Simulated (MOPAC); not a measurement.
# Si2H3OF2 (SMILES F[Si](F)O[SiH3]) at PM7

What is the adiabatic ionisation energy of Si2H3OF2 at PM7? 

Program for the calculation: MOPAC 23.2.5.

10 further runs of the same task are left out: 10 set aside as unsound or not needed.

### 1 The molecule

The species is Si2H3OF2 (8 atoms), meant as a doublet with charge 0. As SMILES, `F[Si](F)O[SiH3]`. All atoms were displaced at random from a relaxed shape. The run starts from this shape.

Bond lengths: F1–Si2 1.597 Å, Si2–F3 1.590 Å, Si2–O4 1.587 Å, O4–Si5 1.654 Å, Si5–H6 1.456 Å, Si5–H7 1.492 Å, Si5–H8 1.473 Å. Angles: F1–Si2–F3 106.4°, F1–Si2–O4 110.0°, F3–Si2–O4 108.9°, Si2–O4–Si5 152.5°, O4–Si5–H6 108.8°, O4–Si5–H7 107.5°, O4–Si5–H8 109.4°, H6–Si5–H7 109.9°, H6–Si5–H8 111.3°, H7–Si5–H8 109.8°.

### 2 A geometry optimisation at PM7

File f2h3osi2.mop:

```
PM7 PRECISE CYCLES=300 BONDS DISP GNORM=0.01 UHF AUX(PRECISION=6) T=10M THREADS=1
F2H3OSi2, PM7
F[Si](F)O[SiH3]
F 0.236734 1 -2.122023 1 1.524412 1
Si -0.434664 1 -1.737543 1 0.126989 1
F 0.112343 1 -2.785888 1 -0.936153 1
O 0.016147 1 -0.279744 1 -0.309160 1
Si 0.034951 1 1.364803 1 -0.131131 1
H -1.311544 1 1.817561 1 0.189436 1
H 0.473614 1 1.952480 1 -1.430862 1
H 0.988666 1 1.730336 1 0.929603 1
```

The run is started by

```bash
$ mopac f2h3osi2.mop
```

f2h3osi2.out, shortened:

```text
MOPAC v23.2.5
PM7 CALCULATION RESULTS
[...]
 *  GNORM      - EXIT WHEN GRADIENT NORM DROPS BELOW 0.010
[...]
           Empirical Formula: H3 O F2 Si2  =     8 atoms
      MOLECULAR POINT GROUP   :   C1
[...]
 CYCLE:     1 TIME:   0.012 TIME LEFT: 10.00M  GRAD.:    90.200 HEAT: -257.1443
[...]
 CYCLE:    47 TIME:   0.008 TIME LEFT:  9.99M  GRAD.:     0.007 HEAT: -267.5694
[...]
     SCF FIELD WAS ACHIEVED
[...]
                              SUM =       -267.56941 KCAL/MOL = FINAL HEAT OF FORMATION
          TOTAL ENERGY            =      -1475.50611 EV
          ELECTRONIC ENERGY       =      -3533.21696 EV
          CORE-CORE REPULSION     =       2057.71085 EV
          COSMO AREA              =        135.70 SQUARE ANGSTROMS
          COSMO VOLUME            =        127.79 CUBIC ANGSTROMS
          GRADIENT NORM           =          0.00696          =       0.00246 PER ATOM
          IONIZATION POTENTIAL    =          9.624804 EV
          ALPHA SOMO LUMO (EV)    =         -9.625 -0.105
          BETA  SOMO LUMO (EV)    =        -12.455 -1.934
          NO. OF ALPHA ELECTRONS  =         16
          NO. OF BETA  ELECTRONS  =         15
          MOLECULAR WEIGHT        =        113.1909         POINT GROUP:  C1
[...]
                             CARTESIAN COORDINATES
   1    F        0.033953260    -2.354214184     1.569246351
   2   Si       -0.028240417    -1.721019816     0.164232549
   3    F       -0.065418871    -2.682706862    -1.041063244
   4    O       -0.017355214    -0.212238918    -0.026208651
   5   Si       -0.004051069     1.386186531    -0.228062195
   6    H       -1.341988941     1.910577648     0.017693131
   7    H        0.401897832     1.698027783    -1.592965711
   8    H        0.936939024     1.982825924     0.712012203
           Empirical Formula: H3 O F2 Si2  =     8 atoms
      MOLECULAR POINT GROUP   :   C1
[...]
              NET ATOMIC CHARGES AND DIPOLE CONTRIBUTIONS
  ATOM NO.   TYPE          CHARGE      No. of ELECS.   s-Pop       p-Pop       d-Pop
    1          F          -0.219357        7.2194     1.91336     5.30599
    2         Si           0.566172        3.4338     0.50660     2.54890     0.37833
    3          F          -0.219406        7.2194     1.91337     5.30604
    4          O          -0.542814        6.5428     1.55505     4.98776
    5         Si           0.256798        3.7432     0.91756     2.62464     0.20101
    6          H           0.052910        0.9471     0.94709
    7          H           0.052850        0.9471     0.94715
    8          H           0.052848        0.9472     0.94715
 DIPOLE           X         Y         Z       TOTAL
 POINT-CHG.    -0.005     4.310    -0.542     4.344
 HYBRID         0.018    -1.203     0.151     1.213
 SUM            0.014     3.107    -0.391     3.132
[...]
                    (S**2)  =    0.751221
[...]
 * JOB ENDED NORMALLY *
[...]
```

Run time: 0.34 s. Hardware: 1 thread of Intel Xeon Platinum 8375C at 2.90GHz (Ice Lake), shared host.

Step by step:

```csv
step,energy from the first frame kept (eV),largest force (eV/Å)
0,0.0000,2.7980
2,-0.1936,3.1919
4,-0.3213,1.4700
6,-0.3653,1.0310
8,-0.4009,0.3272
10,-0.4215,0.1997
12,-0.4278,0.1087
14,-0.4339,0.1471
16,-0.4426,0.1761
18,-0.4476,0.1408
20,-0.4501,0.0731
22,-0.4508,0.0257
24,-0.4512,0.0171
26,-0.4513,0.0149
28,-0.4513,0.0148
30,-0.4515,0.0301
32,-0.4517,0.0286
34,-0.4519,0.0231
36,-0.4520,0.0193
38,-0.4521,0.0066
40,-0.4521,0.0086
42,-0.4521,0.0011
44,-0.4521,0.0008
46,-0.4521,0.0001
```

After the run. Bond lengths: F1–Si2 1.542 Å, Si2–F3 1.542 Å, Si2–O4 1.521 Å, O4–Si5 1.611 Å, Si5–H6 1.458 Å, Si5–H7 1.458 Å, Si5–H8 1.458 Å. Angles: F1–Si2–F3 117.2°, F1–Si2–O4 121.4°, F3–Si2–O4 121.4°, Si2–O4–Si5 179.9°, O4–Si5–H6 109.2°, O4–Si5–H7 109.4°, O4–Si5–H8 109.3°, H6–Si5–H7 109.7°, H6–Si5–H8 109.7°, H7–Si5–H8 109.7°.

### 3 The singlet cation: a structure relaxation at PM7

File f2h3osi2.mop:

```
PM7 CHARGE=1 GNORM=0.05 SINGLET DISP CYCLES=300 AUX(PRECISION=6) THREADS=1
F2H3OSi2 optimise

F      0.033953 +1    -2.354214 +1     1.569246 +1
Si    -0.028240 +1    -1.721020 +1     0.164233 +1
F     -0.065419 +1    -2.682707 +1    -1.041063 +1
O     -0.017355 +1    -0.212239 +1    -0.026209 +1
Si    -0.004051 +1     1.386187 +1    -0.228062 +1
H     -1.341989 +1     1.910578 +1     0.017693 +1
H      0.401898 +1     1.698028 +1    -1.592966 +1
H      0.936939 +1     1.982826 +1     0.712012 +1
```

The run is started by

```bash
$ mopac f2h3osi2.mop
```

f2h3osi2.out, shortened:

```text
MOPAC v23.2.5
PM7 CALCULATION RESULTS
[...]
 *  GNORM      - EXIT WHEN GRADIENT NORM DROPS BELOW 0.050
[...]
           Empirical Formula: H3 O F2 Si2  =     8 atoms
      MOLECULAR POINT GROUP   :   C1
[...]
 CYCLE:     1 TIME:   0.004 TIME LEFT:  2.00D  GRAD.:   111.341 HEAT: -55.46833
[...]
 CYCLE:    30 TIME:   0.004 TIME LEFT:  2.00D  GRAD.:     0.034 HEAT: -60.61602
[...]
     SCF FIELD WAS ACHIEVED
[...]
                              SUM =        -60.61602 KCAL/MOL = FINAL HEAT OF FORMATION
          TOTAL ENERGY            =      -1466.53168 EV
          ELECTRONIC ENERGY       =      -3541.42560 EV
          CORE-CORE REPULSION     =       2074.89392 EV
          COSMO AREA              =        136.14 SQUARE ANGSTROMS
          COSMO VOLUME            =        127.93 CUBIC ANGSTROMS
          GRADIENT NORM           =          0.03405          =       0.01204 PER ATOM
          IONIZATION POTENTIAL    =         17.322605 EV
          HOMO LUMO ENERGIES (EV) =        -17.323 -8.286
          NO. OF FILLED LEVELS    =         15
          MOLECULAR WEIGHT        =        113.1909         POINT GROUP:  C1
[...]
              NET ATOMIC CHARGES AND DIPOLE CONTRIBUTIONS
  ATOM NO.   TYPE          CHARGE      No. of ELECS.   s-Pop       p-Pop       d-Pop
    1          F          -0.083610        7.0836     1.91392     5.16969
    2         Si           0.999544        3.0005     0.61639     1.98080     0.40327
    3          F          -0.083842        7.0838     1.91392     5.16992
    4          O          -0.427279        6.4273     1.58749     4.83979
    5         Si           0.325285        3.6747     0.97870     2.53131     0.16471
    6          H           0.091093        0.9089     0.90891
    7          H           0.088973        0.9110     0.91103
    8          H           0.089836        0.9102     0.91016
 DIPOLE           X         Y         Z       TOTAL
 POINT-CHG.     0.008     3.277    -0.411     3.302
 HYBRID        -0.004    -0.974     0.122     0.982
 SUM            0.004     2.302    -0.289     2.320
[...]
 * JOB ENDED NORMALLY *
[...]
```

It took 0.16 s on 1 thread of Intel Xeon Platinum 8375C at 2.90GHz (Ice Lake), shared host.

The path in brief:

```csv
step,energy from the first frame kept (eV),largest force (eV/Å)
0,0.0000,3.8470
2,-0.1646,1.9109
4,-0.2036,0.5025
6,-0.2152,0.1322
8,-0.2209,0.1326
10,-0.2222,0.0473
12,-0.2231,0.0369
14,-0.2232,0.0056
16,-0.2232,0.0075
18,-0.2232,0.0058
20,-0.2232,0.0051
22,-0.2232,0.0048
24,-0.2232,0.0038
26,-0.2232,0.0083
28,-0.2232,0.0015
29,-0.2232,0.0009
```

After the run. Bond lengths: F1–Si2 1.517 Å, Si2–F3 1.517 Å, Si2–O4 1.456 Å, O4–Si5 1.715 Å, Si5–H6 1.458 Å, Si5–H7 1.458 Å, Si5–H8 1.458 Å. Angles: F1–Si2–F3 114.4°, F1–Si2–O4 122.8°, F3–Si2–O4 122.8°, Si2–O4–Si5 179.7°, O4–Si5–H6 103.4°, O4–Si5–H7 104.6°, O4–Si5–H8 104.1°, H6–Si5–H7 114.3°, H6–Si5–H8 114.4°, H7–Si5–H8 114.3°.

### 4 What came out

Level: PM7.

```
                                                               quantity            value
                                    run 1, PM7: total energy at the end     -54.22385 Eh
                                              run 1, PM7: dipole moment           3.13 D
                                 run 1, PM7: HOMO energy (over α and β)         -9.62 eV
                                 run 1, PM7: LUMO energy (over α and β)         -1.93 eV
                                          run 1, PM7: dispersion energy     -0.58 kJ/mol
                                          run 1, PM7: heat of formation  -267.6 kcal/mol
                                                       run 1, PM7: ⟨S²⟩            0.751
                                singlet cation: total energy at the end     -53.89405 Eh
                                            singlet cation: HOMO energy        -17.32 eV
                                            singlet cation: LUMO energy         -8.29 eV
                                          singlet cation: HOMO–LUMO gap          9.04 eV
                                      singlet cation: dispersion energy     -0.59 kJ/mol
                                      singlet cation: heat of formation   -60.6 kcal/mol
adiabatic ionisation energy (to the singlet cation, no zero-point term)         8.974 eV
```

The adiabatic ionisation energy (to the singlet cation, no zero-point term) is 8.97 eV (866 kJ/mol). The optimisation (run 1, PM7) took 46 steps and changed the energy by -0.452 eV. The optimisation (singlet cation) took 29 steps and changed the energy by -0.223 eV.
